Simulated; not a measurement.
# Sc3GaN4: one candidate of a structure search, part 2 of 2

The task: take a trial cell of Sc3GaN4 to zero force and stress.

DFT PBE, scalar-relativistic, plane waves, PAW. Earlier steps stand in the parts before.

## (4) Final relaxation

The end of the coarse run is made exact in the group found at a tolerance of 0.06 Å and reduced to its primitive cell.

The input, input.yaml:

```yaml
crystal:
  lattice:
    - [4.8064415449, 0.0, 0.0]
    - [0.0, 4.8064415449, 0.0]
    - [0.0, 0.0, 4.8064415449]
  atoms:
    - { symbol: Sc, position: [0.5, 0.0, 0.5] }
    - { symbol: Sc, position: [0.5, 0.5, 0.0] }
    - { symbol: Sc, position: [0.0, 0.5, 0.5] }
    - { symbol: Ga, position: [0.0, 0.0, 0.0] }
    - { symbol: "N", position: [0.7573396931, 0.2426603069, 0.2426603069] }
    - { symbol: "N", position: [0.7573396931, 0.7573396931, 0.7573396931] }
    - { symbol: "N", position: [0.2426603069, 0.2426603069, 0.7573396931] }
    - { symbol: "N", position: [0.2426603069, 0.7573396931, 0.2426603069] }
basis:
  ecutwfc: 420
kpoints:
  mp_grid: { grid: [6, 6, 6] }
hamiltonian:
  xc: pbe
scf:
  occupations: { method: gaussian, width: 0.02 }
output:
  forces: true
  stress: true
  eigenvalues: true
  write_density: true
  write_potential: true
  elf: true
  volumetric_format: npy
relax:
  adjacent_minimum: "off"
  f_tol: 0.01
  max_steps: 80
  cell: { stress_tol: 0.05 }
```

On the command line:

```sh
$ dft run input.yaml --threads 1 --pin off --max-ram 2560MiB --backend cpu --events-out ev --progress --plain --runs-dir out
```

Output (excerpt; [...] marks lines left out):

```text
Warning: RAYON_NUM_THREADS=1 ignored (pool sized by the plan → 1); use --threads N
[...]
Pseudopotentials: kind: paw
Pseudopotential: Sc, paw, valence charge 11, recommended cutoff 420 eV (normal), Sc.paw
Pseudopotential: Ga, paw, valence charge 13, recommended cutoff 420 eV (normal), Ga.paw
Pseudopotential: N, paw, valence charge 5, recommended cutoff 420 eV (normal), N.paw
Functional definition: PBE
[...]
Crystal: 8 atoms, lattice volume = 111.038 Å³
Basis set: ecut = 420 eV, 2109 PW (Γ), exchange–correlation on 72×72×72 points (8 copies of the dense FFT grid, shifted against one another)
Bands: 41, of which v1, the nominal top of the filled ones, is band 33 counted from 1 (32 counted from 0)
Symmetry: 24 space group operations
Space group: P-43m (ITA 215), of the structure as read, at distance tolerance 4.8e-5 Å
k-points: 20 of 216 (time reversal used)
[...]
  F+E_penalty+E_count = -11736.48272708 eV   max|allowed force component| = 9.242e-5 eV/Å   (the final SCF, on the basis selected at the relaxed cell)
  cell:  # Å, volume = 111.1961 Å³
    - [4.8087242467675715, 8.024708101613482e-36, 4.81482486096809e-35]
    - [-2.407412430484045e-35, 4.8087242467675715, -1.6049416203226964e-34]
    - [4.81482486096809e-35, -1.2839532962581567e-34, 4.8087242467675715]
  atoms:
    - { symbol: Sc, position: [0.5, 2.8196592072255745e-20, 0.5] }
    - { symbol: Sc, position: [0.5, 0.5, 1.4098296036127915e-20] }
    - { symbol: Sc, position: [1.9737614450578842e-20, 0.5, 0.5] }
    - { symbol: Ga, position: [1.9737614450579017e-20, 2.819659207225575e-20, 1.409829603612787e-20] }
    - { symbol: N, position: [0.7569221462868523, 0.24307785371314775, 0.24307785371314775] }
    - { symbol: N, position: [0.7569221462868523, 0.7569221462868523, 0.7569221462868523] }
    - { symbol: N, position: [0.24307785371314775, 0.24307785371314775, 0.7569221462868523] }
    - { symbol: N, position: [0.24307785371314775, 0.7569221462868523, 0.24307785371314775] }
```

Run time: 26 s. Hardware: 1 thread of Intel Xeon Platinum 8488C (Sapphire Rapids), shared host; peak memory 0.47 GiB.

Relaxation path:

```csv
step,E - E(step 1) (eV/cell),largest force component (eV/Å),pressure (GPa),volume (Å³)
1,0.0000,0.0332,0.17,111.04
2,-0.0002,0.0141,0.07,111.13
3,-0.0001,0.0001,0.00,111.20
4,-0.0004,0.0001,0.00,111.20
```

Step 1 is the start. Step 4 repeats the geometry before it on a plane-wave basis chosen anew for that cell, so its energy need not be comparable with the rows above.

|  | before | after | change |
| --- | --- | --- | --- |
| a (Å) | 4.806 | 4.809 | 0.0 % |
| b (Å) | 4.806 | 4.809 | 0.0 % |
| c (Å) | 4.806 | 4.809 | 0.0 % |
| volume (Å³/atom) | 13.88 | 13.90 | +0.1 % |
| shortest distance (Å) | 2.020 | 2.025 | +0.2 % |
| space group (0.01 Å) | P-43m | P-43m | same |

Forces and stress were held to the start's 24 operations: a distortion of lower symmetry was not tested.

Density in a lattice plane of the grid's cell (edges 4.81 and 4.81 Å, at 0.000 of the third edge), which holds Sc and Ga.

Ten even steps from '0' (0.04 e/Å³) to '9' (52.81 e/Å³):
```
531000000000000000000013
100000000000000000000000
000000000000000000000000
000000000000000000000000
000000000000000000000000
000000000000000000000000
000000000000000000000000
000000000000000000000000
000000000001110000000000
000000000011111000000000
000000000001110000000000
000000000000000000000000
000000000000000000000000
000000000000000000000000
000000000000000000000000
000000000000000000000000
000000000000000000000000
100000000000000000000000
531000000000000000000013
961000000000000000000016
```
Columns run along the first of these edges and rows up along the second, over one cell in 24 and 20 even steps from the bottom left corner. Atoms in the plane (fractional): Sc at (0.50, 0.50), Ga at (0.00, 0.00).

ELF in the same plane.

Ten even steps from '0' (0.02) to '9' (0.73):
```
000122211000000011222100
001222332100000123322210
222234544210001244543222
222346665310001356664322
122456664200000246665422
112356542112221124565321
001244311367876311344210
000121103799999730112100
000000015995459951000000
000000016973037961000000
000000015995459951000000
000121103799999730112100
001244311367876311344210
112356542112221124565321
122456664200000246665422
222346665310001356664322
222234544210001244543222
001222332100000123322210
000122211000000011222100
500122110000000001122100
```
Columns run along the first of these edges and rows up along the second, over one cell in 24 and 20 even steps from the bottom left corner. Atoms in the plane (fractional): Sc at (0.50, 0.50), Ga at (0.00, 0.00).

Both are smooth fields of the valence electrons: close to the nuclei they are not physical.

Outside the cores ELF peaks at 0.85 in the shell around N, 0.7 Å from N.

## (5) Variant: mp_grid.shift [0.5, 0.5, 0.5]

The input, input.yaml:

```yaml
crystal:
  lattice:
    - [4.8087242468, 0.0, 0.0]
    - [0.0, 4.8087242468, 0.0]
    - [0.0, 0.0, 4.8087242468]
  atoms:
    - { symbol: Sc, position: [0.5, 0.0, 0.5] }
    - { symbol: Sc, position: [0.5, 0.5, 0.0] }
    - { symbol: Sc, position: [0.0, 0.5, 0.5] }
    - { symbol: Ga, position: [0.0, 0.0, 0.0] }
    - { symbol: "N", position: [0.7569221463, 0.2430778537, 0.2430778537] }
    - { symbol: "N", position: [0.7569221463, 0.7569221463, 0.7569221463] }
    - { symbol: "N", position: [0.2430778537, 0.2430778537, 0.7569221463] }
    - { symbol: "N", position: [0.2430778537, 0.7569221463, 0.2430778537] }
basis:
  ecutwfc: 420
kpoints:
  mp_grid: { grid: [6, 6, 6], shift: [0.5, 0.5, 0.5] }
hamiltonian:
  xc: pbe
scf:
  occupations: { method: gaussian, width: 0.02 }
output:
  forces: true
  eigenvalues: true
  stress: true
```

On the command line:

```sh
$ dft run input.yaml --threads 1 --pin off --max-ram 2560MiB --backend cpu --events-out ev --progress --plain --runs-dir out
```

Output (excerpt; [...] marks lines left out):

```text
Warning: RAYON_NUM_THREADS=1 ignored (pool sized by the plan → 1); use --threads N
[...]
Pseudopotentials: kind: paw
Pseudopotential: Sc, paw, valence charge 11, recommended cutoff 420 eV (normal), Sc.paw
Pseudopotential: Ga, paw, valence charge 13, recommended cutoff 420 eV (normal), Ga.paw
Pseudopotential: N, paw, valence charge 5, recommended cutoff 420 eV (normal), N.paw
Functional definition: PBE
[...]
Crystal: 8 atoms, lattice volume = 111.196 Å³
Basis set: ecut = 420 eV, 2109 PW (Γ), exchange–correlation on 72×72×72 points (8 copies of the dense FFT grid, shifted against one another)
Bands: 41, of which v1, the nominal top of the filled ones, is band 33 counted from 1 (32 counted from 0)
Symmetry: 24 space group operations
Space group: P-43m (ITA 215), of the structure as read, at distance tolerance 4.8e-5 Å
k-points: 10 of 216 (time reversal used)
[...]
SCF iter   7: F=-11736.482514 eV  HF=-11736.482514 eV  |F-HF|=3.48e-8  |Δ(HF+E_count)|=   6.68e-7  Δρ=7.57e-6  dr2=5.89e-8  ethr=1.52e-10  ⟨swp⟩=6.4  Hψ=1590  notcnv=0
[...]
SCF converged after 7 iterations
Free energy (F): -11736.482514 eV
[...]
E sigma→0 (E₀):  -11736.482514 eV
Fermi energy:    9.298536 eV
[...]
--- Forces (eV/Å), atoms counted from 1 ---
  atom   1  Sc     0.00000000     0.00000000    -0.00000000
  atom   2  Sc     0.00000000    -0.00000000     0.00000000
  atom   3  Sc     0.00000000    -0.00000000     0.00000000
  atom   4  Ga     0.00000000     0.00000000     0.00000000
  atom   5  N     -0.00006714     0.00006714     0.00006714
  atom   6  N     -0.00006714    -0.00006714    -0.00006714
  atom   7  N      0.00006714     0.00006714    -0.00006714
  atom   8  N      0.00006714    -0.00006714     0.00006714
[...]
--- Stress (GPa, compression-positive) ---
        0.004431       0.000000       0.000000
        0.000000       0.004431      -0.000000
        0.000000      -0.000000       0.004431
  P = ⅓ Tr σ = 0.0044 GPa (0.044 kbar)
--- Band table (eV; the first three rows and the last of 10) ---
[...]
```

Wall time 3.5 s (1 thread of Intel Xeon Platinum 8488C (Sapphire Rapids), shared host); peak memory 0.42 GiB.

```
    run     ending  energy change  pressure (GPa)  gap (eV)  force (eV/Å)  cycles   time
 step 4  converged              0             0.0      1.94          0.00       -   26 s
variant  converged   0.0 meV/atom             0.0      2.33          0.00       7  3.5 s
```

Changing the k-point mesh moves the energy by 0.0 meV/atom, and the gap on the mesh goes from 1.94 to 2.33 eV. Sampling errors of the energy have no fixed sign. A gap read on a mesh depends on which points the mesh holds, and a coarse mesh shifts the density too.

## (6) Summary of results

The summary covers parts 1 to 2. Changes of volume or cell count from the first structure of part 1.

```
                                                              quantity                                                                      value
                                symmetry at the end (tolerance 0.02 Å)                                                space group P-43m (No. 215)
                                                     conventional cell  a = 4.809 Å, b = 4.809 Å, c = 4.809 Å, α = 90.00°, β = 90.00°, γ = 90.00°
                                                                volume                                                              13.90 Å³/atom
energy over the elements (uncorrected; H, N, O, F and Cl as molecules)                                                              -1.25 eV/atom
                                                       gap on the mesh                                                                    1.94 eV
```

In words: The space group P-43m (No. 215) is kept, and the volume per atom shrinks by 3.3 % from the first guess. It lies below the elements, which doesn't yet make it stable: competing phases were not computed in this session. No finished test with a distortion of lower symmetry is shown, so the end may be a saddle point.
